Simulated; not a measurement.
# AlCl2H: the cost of one run

Method: PBE0-D4/def2-TZVP structures, single points in def2-TZVPP, no counterpoise correction; program: unnamed code, Gaussian basis.

Levels: SPW92, PBE-D4, BLYP-D4, r2SCAN-D4, B97M-V, PBE0-D4, B3LYP-D4, r2SCAN0-D4, BHLYP-D4, CAM-B3LYP-D4, wB97X-V, wB97M-V, B2PLYP, PBE-QIDH, RPA on PBE, Hartree-Fock, MP2, CCSD, CCSD(T).

Cores are frozen in the correlated methods. B3LYP uses VWN-RPA correlation. B2PLYP carries no dispersion term here.

### Step 1. Starting geometry

The complex: 10 atoms, charge 0, spin multiplicity 1.

Atoms are counted from 1 here; the program's logs count them from 0.

Bond lengths: Al1–H2 1.573 Å, Al1–Cl3 2.113 Å, Al1–Cl4 2.113 Å, C5–C6 1.337 Å, C5–H7 1.084 Å, C5–H8 1.084 Å, C6–H9 1.085 Å, C6–H10 1.085 Å. Angles: H2–Al1–Cl3 118.1°, H2–Al1–Cl4 118.1°, Cl3–Al1–Cl4 116.6°, C6–C5–H7 121.4°, C6–C5–H8 121.4°, H7–C5–H8 117.2°, C5–C6–H9 121.6°, C5–C6–H10 121.6°, H9–C6–H10 116.8°.

Geometry (Å):

| atom | x (Å) | y (Å) | z (Å) |
| --- | --- | --- | --- |
| Al1 | 0.1744 | -1.3376 | 0.3076 |
| H2 | 1.6913 | -1.5423 | -0.0554 |
| Cl3 | -1.2777 | -2.1321 | -1.0058 |
| Cl4 | -0.3538 | -1.2364 | 2.3510 |
| C5 | -0.6868 | 1.0575 | -0.0961 |
| C6 | 0.6068 | 1.0059 | -0.4307 |
| H7 | -1.4662 | 0.8559 | -0.8219 |
| H8 | -1.0000 | 1.3130 | 0.9096 |
| H9 | 0.9232 | 0.7794 | -1.4437 |
| H10 | 1.3887 | 1.2367 | 0.2856 |

Its parts: AlHCl₂ holds atoms 1, 2, 3, 4; C₂H₄ holds atoms 5, 6, 7, 8, 9, 10. Each part counts its atoms afresh in its own runs.

### Step 2. Relaxing AlHCl₂ alone

File relax-a/in.yaml:

```yaml
crystal:
  periodic: [false, false, false]
  atoms:
    - {symbol: Al, position_ang: [0.174427, -1.337626, 0.307552]}
    - {symbol: H, position_ang: [1.691251, -1.542296, -0.055406]}
    - {symbol: Cl, position_ang: [-1.277686, -2.132052, -1.005806]}
    - {symbol: Cl, position_ang: [-0.353788, -1.236412, 2.350971]}
basis:
  gaussian: {orbitals: def2-TZVP}
hamiltonian: {xc: pbe0, dispersion: d4}
relax: {f_tol: 0.005, max_steps: 200}
```

Started as:

```bash
> dft run in.yaml --threads 4 --pin off --events-out ev --progress --plain --max-ram 9574MiB
```

**Question.** How long does this run take on 4 threads of Intel Xeon Platinum 8488C, shared host?

About 4.9 s.
